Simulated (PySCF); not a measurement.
# F₄GeH₂Si: core binding energies at several levels of theory

Aim: compute the core binding energies of F₄GeH₂Si (`F[SiH2][Ge]([F])([F])[F]`) at several levels, and see how far they spread and what each costs.

Programs: PySCF 2.14.0, with density-fitted response routines of our own. Each step states its level of theory. These are calculated values for one molecule in the gas phase, unless marked as measured. Atoms are numbered from 0 throughout.

### 1 The molecule as given

8 atoms, charge 0, multiplicity 1; geometry from: GFN2-xTB. The atoms were then displaced at random by about 0.01 Å, so the start is not that level's minimum.

Bonds of the start (Å): F0–Si1 1.61, Si1–Ge2 2.37, Ge2–F3 1.79, Ge2–F4 1.77, Ge2–F5 1.77, Si1–H6 1.45, Si1–H7 1.45.

### 2 Geometry optimisation at PBE0-D3(BJ)/def2-SVP

What the job is given:

```
{"job": {"xc": "PBE0", "basis": "def2-SVP", "d3": "d3bj", "grid": 1, "shake": 0.01, "kind": "geom"}, "charge": 0, "multiplicity": 1}
F     -1.835350    -1.443640     0.078390
Si    -1.334250     0.070860    -0.104700
Ge     1.030350    -0.066170     0.067760
F      1.908830    -0.541910     1.547590
F      2.049890    -0.932550    -1.091570
F      1.707210     1.561540    -0.116300
H     -1.821900     0.838380     1.023950
H     -1.649640     0.494350    -1.457590
```

Run with:

```
$ OMP_NUM_THREADS=1 python probes_run.py task.json out
```

The driver reads the jobs from task.json and runs them one after another.

The program printed:

```text
step   0  E = -2765.79780102  max force = 0.069777
step   1  E = -2765.80895403  max force = 0.010747
step   2  E = -2765.81002718  max force = 0.004588
step   3  E = -2765.81019752  max force = 0.001735
step   4  E = -2765.81025151  max force = 0.000433
step   5  E = -2765.81026676  max force = 0.001001
step   6  E = -2765.81028437  max force = 0.001076
step   7  E = -2765.81028736  max force = 0.000469
step   8  E = -2765.81028759  max force = 0.000113
optimisation converged
```

Wall time 48 s (1 thread of Arm Neoverse V2, shared host); peak memory 0.48 GiB.

Relaxation path:

| step | energy from step 0 (eV) | largest force component (eV/Å) |
| --- | --- | --- |
| 0 | 0.0000 | 3.5881 |
| 1 | -0.3035 | 0.5526 |
| 2 | -0.3327 | 0.2359 |
| 3 | -0.3373 | 0.0892 |
| 4 | -0.3388 | 0.0223 |
| 5 | -0.3392 | 0.0515 |
| 6 | -0.3397 | 0.0553 |
| 7 | -0.3398 | 0.0241 |
| 8 | -0.3398 | 0.0058 |

Close pairs (by a distance rule), those that changed most:

| bond | before (Å) | after (Å) | change (Å) |
| --- | --- | --- | --- |
| Ge2–F3 | 1.785 | 1.722 | -0.064 |
| Ge2–F4 | 1.770 | 1.722 | -0.048 |
| Ge2–F5 | 1.772 | 1.725 | -0.047 |
| Si1–H6 | 1.449 | 1.484 | +0.035 |
| Si1–H7 | 1.452 | 1.484 | +0.032 |
| F0–Si1 | 1.606 | 1.620 | +0.014 |
| Si1–Ge2 | 2.375 | 2.385 | +0.011 |

The end geometry stands in the next job.

| at the end point | value |
| --- | --- |
| point group (found at 0.08 Å tolerance) | Cs |
| rotational constants (GHz, main isotopes) | 2.993, 1.239, 1.180 |
| dipole moment (D) | 3.54 |

### 3 Core holes by ΔSCF: SCAN, X2C

What the job is given:

```
{"job": {"kind": "xps"}, "charge": 0, "multiplicity": 1}
F     -1.811695    -1.433337     0.185942
Si    -1.263400     0.071417    -0.055165
Ge     1.117495    -0.042613     0.036752
F      1.768052    -0.617413     1.523780
F      1.830512    -1.029822    -1.180624
F      1.808599     1.522072    -0.187362
H     -1.739178     0.965153     1.029909
H     -1.656134     0.545172    -1.405745
```

Level: delta-SCF UKS SCAN, pcX-2 on the ionised atom, pcseg-1 elsewhere, spin-free X2C.

The program printed:

```text
ground state, core basis on atom 0 (F), 142 functions
  cycle   1  E = -2784.77047100  |g| = 1.08e+00
  cycle   2  E = -2783.97834270  |g| = 2.43e+00
  cycle   3  E = -2784.96684601  |g| = 6.68e-02
  cycle   4  E = -2784.96676212  |g| = 8.09e-02
  cycle   5  E = -2784.96786359  |g| = 1.96e-02
  cycle   6  E = -2784.96793805  |g| = 4.92e-03
  cycle   7  E = -2784.96793940  |g| = 1.84e-03
  cycle   8  E = -2784.96793962  |g| = 8.15e-04
  cycle   9  E = -2784.96793858  |g| = 6.62e-05
  E(ground) = -2785.11427320 Eh
hole in F 1s of atom 0
  cycle   1  E = -2758.58311726  |g| = 2.58e+00
  cycle   2  E = -2758.51952816  |g| = 2.12e+00
  cycle   3  E = -2759.41895790  |g| = 4.13e-01
  cycle   4  E = -2759.37626739  |g| = 5.31e-01
  cycle   5  E = -2759.47615981  |g| = 6.44e-02
  cycle   6  E = -2759.47701611  |g| = 4.65e-02
  cycle   7  E = -2759.47770895  |g| = 1.24e-02
  cycle   8  E = -2759.47777476  |g| = 2.00e-03
  cycle   9  E = -2759.47777515  |g| = 6.89e-04
  cycle  10  E = -2759.47777356  |g| = 5.31e-04
  cycle  11  E = -2759.47777428  |g| = 1.82e-04
  E(ion) = -2759.63069378 Eh   <S^2> = 0.7568   hole on atom = 1.000   binding energy = 693.444 eV
ground state, core basis on atom 1 (Si), 153 functions
  cycle   1  E = -2785.02028736  |g| = 3.06e-01
  cycle   2  E = -2785.01659783  |g| = 1.89e-01
  cycle   3  E = -2785.01721366  |g| = 1.74e-01
  cycle   4  E = -2785.02204725  |g| = 1.22e-02
  cycle   5  E = -2785.02207076  |g| = 5.32e-03
  cycle   6  E = -2785.02207082  |g| = 8.26e-04
  cycle   7  E = -2785.02206769  |g| = 2.48e-04
  E(ground) = -2785.12458399 Eh
hole in Si 1s of atom 1
  cycle   1  E = -2715.99789824  |g| = 4.35e+00
  cycle   2  E = -2713.94585595  |g| = 2.70e+00
  cycle   3  E = -2712.09932594  |g| = 2.62e+00
  cycle   4  E = -2716.75367115  |g| = 8.41e-01
  cycle   5  E = -2716.89985824  |g| = 6.63e-01
  cycle   6  E = -2717.04648062  |g| = 8.55e-02
  cycle   7  E = -2717.04896136  |g| = 5.35e-02
  cycle   8  E = -2717.04963428  |g| = 3.50e-02
  cycle   9  E = -2717.05003540  |g| = 6.56e-03
  cycle  10  E = -2717.05005144  |g| = 2.47e-03
  cycle  11  E = -2717.05005414  |g| = 5.70e-04
  cycle  12  E = -2717.05005638  |g| = 1.60e-04
  E(ion) = -2717.16268809 Eh   <S^2> = 0.7525   hole on atom = 1.000   binding energy = 1849.337 eV
hole in Si 2p of atom 1
  cycle   1  E = -2780.65964758  |g| = 1.23e+00
  cycle   2  E = -2779.63854414  |g| = 1.58e+00
  cycle   3  E = -2780.67776727  |g| = 8.52e-01
  cycle   4  E = -2780.96415563  |g| = 1.29e-01
  cycle   5  E = -2780.97378284  |g| = 7.86e-02
  cycle   6  E = -2780.97642461  |g| = 3.15e-02
  cycle   7  E = -2780.97672786  |g| = 1.38e-02
  cycle   8  E = -2780.97678890  |g| = 3.16e-03
  cycle   9  E = -2780.97679638  |g| = 8.69e-04
  cycle  10  E = -2780.97679287  |g| = 7.55e-04
  cycle  11  E = -2780.97679445  |g| = 1.60e-04
  E(ion) = -2781.09191238 Eh   <S^2> = 0.7517   hole on atom = 1.003   binding energy = 109.735 eV
  2p3/2 = 109.477 eV   2p1/2 = 110.103 eV
ground state, core basis on atom 3 (F), 142 functions
  cycle   1  E = -2784.96451360  |g| = 1.27e-01
  cycle   2  E = -2784.96317621  |g| = 1.15e-01
  cycle   3  E = -2784.96416710  |g| = 7.91e-02
  cycle   4  E = -2784.96505662  |g| = 9.17e-03
  cycle   5  E = -2784.96507453  |g| = 3.09e-03
  cycle   6  E = -2784.96507350  |g| = 2.79e-04
  E(ground) = -2785.11252880 Eh
hole in F 1s of atom 3
  cycle   1  E = -2758.60751549  |g| = 2.59e+00
  cycle   2  E = -2758.51299236  |g| = 2.17e+00
  cycle   3  E = -2759.45595224  |g| = 4.30e-01
  cycle   4  E = -2759.43427707  |g| = 4.92e-01
  cycle   5  E = -2759.51733765  |g| = 5.25e-02
  cycle   6  E = -2759.51845543  |g| = 2.11e-02
  cycle   7  E = -2759.51866493  |g| = 9.50e-03
  cycle   8  E = -2759.51869144  |g| = 2.75e-03
  cycle   9  E = -2759.51869517  |g| = 1.30e-03
  cycle  10  E = -2759.51869768  |g| = 6.69e-04
  cycle  11  E = -2759.51869471  |g| = 9.13e-05
  E(ion) = -2759.67481900 Eh   <S^2> = 0.7573   hole on atom = 1.000   binding energy = 692.195 eV
```

Run time: 16 s. Hardware: 1 thread of Arm Neoverse V2, shared host; peak memory 0.47 GiB.

Binding energies by hole, beside the orbital energy of the ground state; the difference holds orbital relaxation and, for a density functional, its self-interaction error:

| hole | stands for | environment | ΔSCF (eV; 2p as the shell's mean) | −ε (eV) | ⟨S²⟩ |
| --- | --- | --- | --- | --- | --- |
| F1s on F0 | F0 | fluorine bonded to Si | 693.44 | 667.5 | 0.757 |
| Si1s on Si1 | Si1 | silicon bonded to F, Ge, 2 H | 1849.34 | 1796.0 | 0.752 |
| Si2p on Si1 | Si1 | silicon bonded to F, Ge, 2 H | 109.69 | 98.7 | 0.752 |
| F1s on F3 | F3, F4, F5 | fluorine bonded to Ge | 692.20 | 666.8 | 0.757 |

Each hole run stands for the others of its class of like atoms.

With the spin-orbit splitting: Si1 2p3/2 109.48, 2p1/2 110.10 eV. The table gives each 2p level as the mean over the whole 2p shell (two parts 2p3/2, one part 2p1/2), which differs a little from the single hole in the log.

### 4 X-ray photoelectron lines: B3LYP, X2C

The job, as its differences from that of step 3:

```diff
@@ -1,2 +1,2 @@
-{"job": {"kind": "xps"}, "charge": 0, "multiplicity": 1}
+{"job": {"kind": "xps", "xc": "B3LYP"}, "charge": 0, "multiplicity": 1}
 F     -1.811695    -1.433337     0.185942
```

With the program's defaults for keys left out, this is: delta-SCF UKS B3LYP, pcX-2 on the ionised atom, pcseg-1 elsewhere, spin-free X2C.

The program printed:

```text
ground state, core basis on atom 0 (F), 142 functions
  cycle   1  E = -2784.94279450  |g| = 1.08e+00
  cycle   2  E = -2784.40676143  |g| = 2.12e+00
  cycle   3  E = -2785.15438243  |g| = 4.35e-02
  cycle   4  E = -2785.15442881  |g| = 4.78e-02
  cycle   5  E = -2785.15479213  |g| = 1.17e-02
  cycle   6  E = -2785.15481183  |g| = 1.55e-03
  cycle   7  E = -2785.15481387  |g| = 9.95e-04
  cycle   8  E = -2785.15481381  |g| = 1.87e-04
  E(ground) = -2785.15819446 Eh
hole in F 1s of atom 0
  cycle   1  E = -2758.78086060  |g| = 2.60e+00
  cycle   2  E = -2758.84423627  |g| = 2.08e+00
  cycle   3  E = -2759.66516032  |g| = 2.61e-01
  cycle   4  E = -2759.66739365  |g| = 2.13e-01
  cycle   5  E = -2759.68272110  |g| = 2.36e-02
  cycle   6  E = -2759.68287977  |g| = 1.12e-02
  cycle   7  E = -2759.68292147  |g| = 3.67e-03
  cycle   8  E = -2759.68292284  |g| = 4.36e-04
  E(ion) = -2759.68640772 Eh   <S^2> = 0.7544   hole on atom = 1.000   binding energy = 693.123 eV
ground state, core basis on atom 1 (Si), 153 functions
  cycle   1  E = -2785.17434124  |g| = 1.79e-01
  cycle   2  E = -2785.17339160  |g| = 1.12e-01
  cycle   3  E = -2785.17432136  |g| = 7.68e-02
  cycle   4  E = -2785.17525153  |g| = 8.54e-03
  cycle   5  E = -2785.17526217  |g| = 1.60e-03
  cycle   6  E = -2785.17526243  |g| = 4.15e-04
  E(ground) = -2785.17899364 Eh
hole in Si 1s of atom 1
  cycle   1  E = -2716.19083058  |g| = 4.39e+00
  cycle   2  E = -2716.46700136  |g| = 2.06e+00
  cycle   3  E = -2716.94357942  |g| = 8.75e-01
  cycle   4  E = -2717.20558960  |g| = 4.15e-01
  cycle   5  E = -2717.25873972  |g| = 8.66e-02
  cycle   6  E = -2717.26240392  |g| = 1.37e-02
  cycle   7  E = -2717.26243319  |g| = 1.18e-02
  cycle   8  E = -2717.26247916  |g| = 1.28e-03
  cycle   9  E = -2717.26248147  |g| = 5.40e-04
  cycle  10  E = -2717.26248129  |g| = 2.11e-04
  E(ion) = -2717.26621900 Eh   <S^2> = 0.7519   hole on atom = 1.000   binding energy = 1848.001 eV
hole in Si 2p of atom 1
  cycle   1  E = -2780.82534234  |g| = 1.22e+00
  cycle   2  E = -2780.80482812  |g| = 1.04e+00
  cycle   3  E = -2781.09847727  |g| = 3.73e-01
  cycle   4  E = -2781.14507466  |g| = 9.83e-02
  cycle   5  E = -2781.14807737  |g| = 2.31e-02
  cycle   6  E = -2781.14835878  |g| = 5.93e-03
  cycle   7  E = -2781.14837206  |g| = 2.03e-03
  cycle   8  E = -2781.14837295  |g| = 5.03e-04
  cycle   9  E = -2781.14837331  |g| = 3.77e-04
  E(ion) = -2781.15208389 Eh   <S^2> = 0.7523   hole on atom = 1.002   binding energy = 109.578 eV
  2p3/2 = 109.423 eV   2p1/2 = 110.047 eV
ground state, core basis on atom 3 (F), 142 functions
  cycle   1  E = -2785.15223803  |g| = 8.73e-02
  cycle   2  E = -2785.15186149  |g| = 6.74e-02
  cycle   3  E = -2785.15223216  |g| = 4.55e-02
  cycle   4  E = -2785.15252989  |g| = 4.26e-03
  cycle   5  E = -2785.15253099  |g| = 1.64e-03
  cycle   6  E = -2785.15253148  |g| = 1.28e-04
  E(ground) = -2785.15694237 Eh
hole in F 1s of atom 3
  cycle   1  E = -2758.80772736  |g| = 2.60e+00
  cycle   2  E = -2758.82443073  |g| = 2.13e+00
  cycle   3  E = -2759.69612548  |g| = 3.16e-01
  cycle   4  E = -2759.69279004  |g| = 3.09e-01
  cycle   5  E = -2759.72498574  |g| = 2.31e-02
  cycle   6  E = -2759.72520571  |g| = 6.38e-03
  cycle   7  E = -2759.72523109  |g| = 1.77e-03
  cycle   8  E = -2759.72523233  |g| = 8.76e-04
  cycle   9  E = -2759.72523178  |g| = 2.04e-04
  E(ion) = -2759.73009846 Eh   <S^2> = 0.7549   hole on atom = 1.000   binding energy = 691.900 eV
```

Wall time 29 s (1 thread of Arm Neoverse V2, shared host); peak memory 0.6 GiB.

The holes in one table. −ε is the ground-state orbital energy:

| hole | stands for | environment | ΔSCF (eV; 2p as the shell's mean) | −ε (eV) | ⟨S²⟩ |
| --- | --- | --- | --- | --- | --- |
| F1s on F0 | F0 | fluorine bonded to Si | 693.12 | 673.0 | 0.754 |
| Si1s on Si1 | Si1 | silicon bonded to F, Ge, 2 H | 1848.00 | 1805.5 | 0.752 |
| Si2p on Si1 | Si1 | silicon bonded to F, Ge, 2 H | 109.63 | 101.3 | 0.752 |
| F1s on F3 | F3, F4, F5 | fluorine bonded to Ge | 691.90 | 672.2 | 0.755 |

Each hole run stands for the others of its class of like atoms.

With the spin-orbit splitting: Si1 2p3/2 109.42, 2p1/2 110.05 eV. The table gives each 2p level as the mean over the whole 2p shell (two parts 2p3/2, one part 2p1/2), which differs a little from the single hole in the log.

### 5 Core holes by ΔSCF: PBE0, X2C

The job, as its differences from that of step 4:

```diff
@@ -1,2 +1,2 @@
-{"job": {"kind": "xps", "xc": "B3LYP"}, "charge": 0, "multiplicity": 1}
+{"job": {"kind": "xps", "xc": "PBE0"}, "charge": 0, "multiplicity": 1}
 F     -1.811695    -1.433337     0.185942
```

With the program's defaults for keys left out, this is: delta-SCF UKS PBE0, pcX-2 on the ionised atom, pcseg-1 elsewhere, spin-free X2C.

The program printed:

```text
ground state, core basis on atom 0 (F), 142 functions
  cycle   1  E = -2784.12334200  |g| = 1.01e+00
  cycle   2  E = -2783.77191827  |g| = 1.79e+00
  cycle   3  E = -2784.31021861  |g| = 4.05e-02
  cycle   4  E = -2784.31035189  |g| = 3.65e-02
  cycle   5  E = -2784.31055413  |g| = 1.08e-02
  cycle   6  E = -2784.31057344  |g| = 1.12e-03
  cycle   7  E = -2784.31057203  |g| = 8.39e-04
  cycle   8  E = -2784.31057311  |g| = 1.42e-04
  E(ground) = -2784.31324976 Eh
hole in F 1s of atom 0
  cycle   1  E = -2757.95566938  |g| = 2.60e+00
  cycle   2  E = -2758.11506589  |g| = 1.97e+00
  cycle   3  E = -2758.84888143  |g| = 2.27e-01
  cycle   4  E = -2758.85362233  |g| = 1.53e-01
  cycle   5  E = -2758.86149070  |g| = 1.87e-02
  cycle   6  E = -2758.86159578  |g| = 7.46e-03
  cycle   7  E = -2758.86161387  |g| = 2.81e-03
  cycle   8  E = -2758.86161512  |g| = 4.05e-04
  E(ion) = -2758.86437492 Eh   <S^2> = 0.7550   hole on atom = 1.000   binding energy = 692.499 eV
ground state, core basis on atom 1 (Si), 153 functions
  cycle   1  E = -2784.32930689  |g| = 2.24e-01
  cycle   2  E = -2784.32816514  |g| = 1.21e-01
  cycle   3  E = -2784.32904019  |g| = 9.33e-02
  cycle   4  E = -2784.33043080  |g| = 5.80e-03
  cycle   5  E = -2784.33043370  |g| = 1.46e-03
  cycle   6  E = -2784.33043811  |g| = 2.78e-04
  E(ground) = -2784.33335232 Eh
hole in Si 1s of atom 1
  cycle   1  E = -2715.37669967  |g| = 4.38e+00
  cycle   2  E = -2715.80562745  |g| = 1.91e+00
  cycle   3  E = -2716.22661395  |g| = 7.40e-01
  cycle   4  E = -2716.40656318  |g| = 3.52e-01
  cycle   5  E = -2716.44584880  |g| = 6.31e-02
  cycle   6  E = -2716.44778705  |g| = 9.46e-03
  cycle   7  E = -2716.44780106  |g| = 8.01e-03
  cycle   8  E = -2716.44782112  |g| = 8.26e-04
  cycle   9  E = -2716.44782539  |g| = 2.60e-04
  E(ion) = -2716.45073951 Eh   <S^2> = 0.7519   hole on atom = 1.000   binding energy = 1847.180 eV
hole in Si 2p of atom 1
  cycle   1  E = -2779.99308262  |g| = 1.22e+00
  cycle   2  E = -2780.03854781  |g| = 9.46e-01
  cycle   3  E = -2780.27751033  |g| = 3.24e-01
  cycle   4  E = -2780.31245726  |g| = 8.41e-02
  cycle   5  E = -2780.31470880  |g| = 1.80e-02
  cycle   6  E = -2780.31487611  |g| = 4.28e-03
  cycle   7  E = -2780.31488411  |g| = 1.84e-03
  cycle   8  E = -2780.31488446  |g| = 4.50e-04
  E(ion) = -2780.31777402 Eh   <S^2> = 0.7527   hole on atom = 1.002   binding energy = 109.269 eV
  2p3/2 = 109.115 eV   2p1/2 = 109.736 eV
ground state, core basis on atom 3 (F), 142 functions
  cycle   1  E = -2784.30813451  |g| = 1.12e-01
  cycle   2  E = -2784.30786345  |g| = 6.07e-02
  cycle   3  E = -2784.30793544  |g| = 5.69e-02
  cycle   4  E = -2784.30840498  |g| = 3.28e-03
  cycle   5  E = -2784.30840535  |g| = 1.27e-03
  cycle   6  E = -2784.30840479  |g| = 1.00e-04
  E(ground) = -2784.31198680 Eh
hole in F 1s of atom 3
  cycle   1  E = -2757.98148205  |g| = 2.60e+00
  cycle   2  E = -2758.09872350  |g| = 2.02e+00
  cycle   3  E = -2758.88005919  |g| = 2.80e-01
  cycle   4  E = -2758.88088915  |g| = 2.51e-01
  cycle   5  E = -2758.90220427  |g| = 1.84e-02
  cycle   6  E = -2758.90233917  |g| = 4.63e-03
  cycle   7  E = -2758.90235326  |g| = 1.05e-03
  cycle   8  E = -2758.90235295  |g| = 8.16e-04
  cycle   9  E = -2758.90235109  |g| = 1.84e-04
  E(ion) = -2758.90637574 Eh   <S^2> = 0.7555   hole on atom = 1.000   binding energy = 691.322 eV
```

It took 27 s on 1 thread of Arm Neoverse V2, shared host; peak memory 0.55 GiB.

Binding energies by hole, beside the orbital energy of the ground state; the difference holds orbital relaxation and, for a density functional, its self-interaction error:

| hole | stands for | environment | ΔSCF (eV; 2p as the shell's mean) | −ε (eV) | ⟨S²⟩ |
| --- | --- | --- | --- | --- | --- |
| F1s on F0 | F0 | fluorine bonded to Si | 692.50 | 675.4 | 0.755 |
| Si1s on Si1 | Si1 | silicon bonded to F, Ge, 2 H | 1847.18 | 1809.3 | 0.752 |
| Si2p on Si1 | Si1 | silicon bonded to F, Ge, 2 H | 109.32 | 102.1 | 0.753 |
| F1s on F3 | F3, F4, F5 | fluorine bonded to Ge | 691.32 | 674.6 | 0.755 |

Each hole run stands for the others of its class of like atoms.

With the spin-orbit splitting: Si1 2p3/2 109.11, 2p1/2 109.74 eV. The table gives each 2p level as the mean over the whole 2p shell (two parts 2p3/2, one part 2p1/2), which differs a little from the single hole in the log.

### 6 Core holes by ΔSCF: PBE, X2C

The job, as its differences from that of step 5:

```diff
@@ -1,2 +1,2 @@
-{"job": {"kind": "xps", "xc": "PBE0"}, "charge": 0, "multiplicity": 1}
+{"job": {"kind": "xps", "xc": "PBE"}, "charge": 0, "multiplicity": 1}
 F     -1.811695    -1.433337     0.185942
```

Level: delta-SCF UKS PBE, pcX-2 on the ionised atom, pcseg-1 elsewhere, spin-free X2C.

The program printed:

```text
ground state, core basis on atom 0 (F), 142 functions
  cycle   1  E = -2784.05037680  |g| = 1.07e+00
  cycle   2  E = -2782.94158478  |g| = 2.75e+00
  cycle   3  E = -2784.25434388  |g| = 8.08e-02
  cycle   4  E = -2784.25381672  |g| = 1.13e-01
  cycle   5  E = -2784.25603403  |g| = 2.60e-02
  cycle   6  E = -2784.25617862  |g| = 6.03e-03
  cycle   7  E = -2784.25618358  |g| = 2.25e-03
  cycle   8  E = -2784.25618282  |g| = 6.55e-04
  cycle   9  E = -2784.25618222  |g| = 7.79e-05
  E(ground) = -2784.25984334 Eh
hole in F 1s of atom 0
  cycle   1  E = -2757.90745502  |g| = 2.62e+00
  cycle   2  E = -2757.47117423  |g| = 2.43e+00
  cycle   3  E = -2758.64531354  |g| = 6.64e-01
  cycle   4  E = -2758.52639698  |g| = 8.91e-01
  cycle   5  E = -2758.81228590  |g| = 1.19e-01
  cycle   6  E = -2758.81416285  |g| = 1.08e-01
  cycle   7  E = -2758.81808440  |g| = 2.70e-02
  cycle   8  E = -2758.81840061  |g| = 5.67e-03
  cycle   9  E = -2758.81841581  |g| = 9.25e-04
  cycle  10  E = -2758.81841655  |g| = 3.16e-04
  E(ion) = -2758.82218104 Eh   <S^2> = 0.7541   hole on atom = 1.000   binding energy = 692.194 eV
ground state, core basis on atom 1 (Si), 153 functions
  cycle   1  E = -2784.27567226  |g| = 2.79e-01
  cycle   2  E = -2784.27291654  |g| = 1.58e-01
  cycle   3  E = -2784.27138115  |g| = 1.81e-01
  cycle   4  E = -2784.27677366  |g| = 1.59e-02
  cycle   5  E = -2784.27681045  |g| = 5.54e-03
  cycle   6  E = -2784.27681548  |g| = 1.37e-03
  cycle   7  E = -2784.27681802  |g| = 2.49e-04
  E(ground) = -2784.28078897 Eh
hole in Si 1s of atom 1
  cycle   1  E = -2715.36242129  |g| = 4.41e+00
  cycle   2  E = -2712.91293814  |g| = 2.96e+00
  cycle   3  E = -2710.13977978  |g| = 3.17e+00
  cycle   4  E = -2715.92539009  |g| = 1.09e+00
  cycle   5  E = -2716.13007166  |g| = 9.46e-01
  cycle   6  E = -2716.43665008  |g| = 1.15e-01
  cycle   7  E = -2716.43985046  |g| = 9.58e-02
  cycle   8  E = -2716.44302197  |g| = 4.65e-02
  cycle   9  E = -2716.44377009  |g| = 1.04e-02
  cycle  10  E = -2716.44381217  |g| = 2.77e-03
  cycle  11  E = -2716.44381622  |g| = 6.35e-04
  cycle  12  E = -2716.44381626  |g| = 1.16e-04
  E(ion) = -2716.44779444 Eh   <S^2> = 0.7515   hole on atom = 1.000   binding energy = 1845.830 eV
hole in Si 2p of atom 1
  cycle   1  E = -2779.95467950  |g| = 1.23e+00
  cycle   2  E = -2777.58913426  |g| = 2.05e+00
  cycle   3  E = -2779.75658367  |g| = 1.11e+00
  cycle   4  E = -2780.24716621  |g| = 2.07e-01
  cycle   5  E = -2780.26657168  |g| = 1.92e-01
  cycle   6  E = -2780.27808074  |g| = 7.79e-02
  cycle   7  E = -2780.28031926  |g| = 1.93e-02
  cycle   8  E = -2780.28043829  |g| = 1.02e-02
  cycle   9  E = -2780.28047179  |g| = 3.04e-03
  cycle  10  E = -2780.28047447  |g| = 3.94e-04
  E(ion) = -2780.28441644 Eh   <S^2> = 0.7517   hole on atom = 1.002   binding energy = 108.747 eV
  2p3/2 = 108.599 eV   2p1/2 = 109.228 eV
ground state, core basis on atom 3 (F), 142 functions
  cycle   1  E = -2784.25345863  |g| = 1.42e-01
  cycle   2  E = -2784.25206259  |g| = 1.08e-01
  cycle   3  E = -2784.25193007  |g| = 1.13e-01
  cycle   4  E = -2784.25387752  |g| = 1.09e-02
  cycle   5  E = -2784.25389955  |g| = 3.95e-03
  cycle   6  E = -2784.25389991  |g| = 5.04e-04
  cycle   7  E = -2784.25390051  |g| = 9.57e-05
  E(ground) = -2784.25877295 Eh
hole in F 1s of atom 3
  cycle   1  E = -2757.93444351  |g| = 2.62e+00
  cycle   2  E = -2757.60483953  |g| = 2.40e+00
  cycle   3  E = -2758.76683577  |g| = 5.16e-01
  cycle   4  E = -2758.71337826  |g| = 6.43e-01
  cycle   5  E = -2758.85804408  |g| = 7.26e-02
  cycle   6  E = -2758.86061996  |g| = 2.85e-02
  cycle   7  E = -2758.86098205  |g| = 1.35e-02
  cycle   8  E = -2758.86104942  |g| = 2.31e-03
  cycle   9  E = -2758.86105228  |g| = 7.74e-04
  cycle  10  E = -2758.86105294  |g| = 3.73e-04
  E(ion) = -2758.86646176 Eh   <S^2> = 0.7544   hole on atom = 1.000   binding energy = 690.960 eV
```

Wall time 11 s (1 thread of Arm Neoverse V2, shared host); peak memory 0.46 GiB.

Binding energies by hole, beside the orbital energy of the ground state; the difference holds orbital relaxation and, for a density functional, its self-interaction error:

| hole | stands for | environment | ΔSCF (eV; 2p as the shell's mean) | −ε (eV) | ⟨S²⟩ |
| --- | --- | --- | --- | --- | --- |
| F1s on F0 | F0 | fluorine bonded to Si | 692.19 | 661.3 | 0.754 |
| Si1s on Si1 | Si1 | silicon bonded to F, Ge, 2 H | 1845.83 | 1785.9 | 0.751 |
| Si2p on Si1 | Si1 | silicon bonded to F, Ge, 2 H | 108.81 | 96.4 | 0.752 |
| F1s on F3 | F3, F4, F5 | fluorine bonded to Ge | 690.96 | 660.5 | 0.754 |

Each hole run stands for the others of its class of like atoms.

With the spin-orbit splitting: Si1 2p3/2 108.60, 2p1/2 109.23 eV. The table gives each 2p level as the mean over the whole 2p shell (two parts 2p3/2, one part 2p1/2), which differs a little from the single hole in the log.

[end of part 1 of 2]
